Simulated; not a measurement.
# Cu16CO slab: relaxing the atoms and phonons, part 2 of 2

The task, for Cu16CO slab: 2 runs in a chain (relaxing the atoms and phonons).

DFT LDA, scalar-relativistic, plane waves, PAW. The steps go on from the part before.

## (3) Phonons

It takes the final geometry of step 2.

The input, input.yaml:

```yaml
crystal:
  lattice:
    - [5.112382028, 0.0, 0.0]
    - [2.556191014, 4.4274527101, 0.0]
    - [0.0, 0.0, 24.2613636694]
  atoms:
    - { symbol: Cu, position: [0.0, 0.0, 0.3709601868] }
    - { symbol: Cu, position: [0.5, 0.0, 0.3709601868] }
    - { symbol: Cu, position: [0.0, 0.5, 0.3709601868] }
    - { symbol: Cu, position: [0.5, 0.5, 0.3709601868] }
    - { symbol: Cu, position: [0.1666666666, 0.1666666667, 0.4569867289] }
    - { symbol: Cu, position: [0.6666666666, 0.1666666667, 0.4569867289] }
    - { symbol: Cu, position: [0.1666666667, 0.6666666667, 0.4569867289] }
    - { symbol: Cu, position: [0.6666666666, 0.6666666667, 0.4569867289] }
    - { symbol: Cu, position: [-0.1652810267, 0.3325622963, 0.5373939284] }
    - { symbol: Cu, position: [0.3327187304, 0.3325622963, 0.5373939284] }
    - { symbol: Cu, position: [-0.1666186237, 0.8332372474, 0.5405909645] }
    - { symbol: Cu, position: [0.3327161065, 0.8345677871, 0.5373915754] }
    - { symbol: Cu, position: [0.0004409075, 1.84838e-05, 0.6213173661] }
    - { symbol: Cu, position: [0.4995406087, 1.84838e-05, 0.6213173661] }
    - { symbol: Cu, position: [0.0004152465, 0.499169507, 0.6213069107] }
    - { symbol: Cu, position: [0.5001339359, 0.4997321283, 0.6166842044] }
    - { symbol: C, position: [0.166771304, 0.1664573919, 0.6768772498] }
    - { symbol: O, position: [0.1667751556, 0.1664496888, 0.7248925982] }
scf:
  occupations: { method: gaussian, width: 0.1 }
output: {}
hamiltonian:
  xc: lda
kpoints:
  mp_grid: { grid: [6, 6, 1] }
efield:
  axis: 3
  dipole_correction: true
phonons:
  method: fd
  supercell: [1, 1, 1]
  amplitude: 0.015
  rigid_motions: translations
  displaced_sites: [16, 17]
```

Command:

```bash
$ dft run input.yaml --threads 8 --pin off --max-ram 12288MiB --backend cpu --events-out ev --progress --plain --runs-dir out
```

What it wrote (excerpt; [...] marks lines left out):

```text
Warning: RAYON_NUM_THREADS=8 ignored (pool sized by the plan → 8); use --threads N
[...]
Pseudopotentials: kind: paw
Pseudopotential: Cu, paw, valence charge 19, recommended cutoff 420 eV (normal), Cu.paw
Pseudopotential: C, paw, valence charge 4, recommended cutoff 420 eV (normal), C.paw
Pseudopotential: O, paw, valence charge 6, recommended cutoff 420 eV (normal), O.paw
Functional definition: SPW92
[...]
Crystal: 18 atoms, lattice volume = 549.152 Å³
Basis set: ecut = 420 eV, 10803 PW (Γ)
Bands: 189, of which v1, the nominal top of the filled ones, is band 157 counted from 1 (156 counted from 0)
Symmetry: 2 space group operations
k-points: 13 of 36 (time reversal used)
[...]
  force constants formed among 2 of 18 sites (C 16, O 17); the other 16 at rest. The modes move the named sites alone.
  the frequencies, the zero-point energy and the sums are of the block with the acoustic sum rule laid on its rows. Row sums over every site: 1.8e-2 eV/Å² at the most
  transpose residual: 2.9e-3 eV/Å²
  largest component of a force at the reference: 5.3e-3 eV/Å on a named site, 5.2e-1 eV/Å on a site at rest
  frequencies among the named sites at Γ of the cell (cm⁻¹): 130.17 131.01 239.27 242.10 302.81 1881.58
  unstable modes among the named sites: 0
  frequencies as built, with no sum rule (cm⁻¹): 129.95 130.87 239.25 242.08 303.09 1881.61
  zero-point energy: 0.181447 eV/cell   skipped modes (ω ≤ 0): 0
  not written: the harmonic force-constant file, the file of eigenvectors (these modes' are written with the force constants), the density of states and the dispersion, which are of every site
```

Run time: 4 min. Hardware: 8 threads of Arm Neoverse V2, shared host; peak memory 4.5 GiB.

## (4) Results

This closing draws on all 2 parts.

| step | energy (eV) | gap on the mesh (eV) | time |
| --- | --- | --- | --- |
| 2 | -105683.224 | 0.00 | 3.8 min |

```
            quantity                               value
local modes (step 3)  130, 131, 239, 242, 303, 1882 cm⁻¹
```

What this shows: The modes of step 3 move 2 of the 18 atoms alone, the rest held, so they are local, harmonic estimates and the soft ones are least sound. 
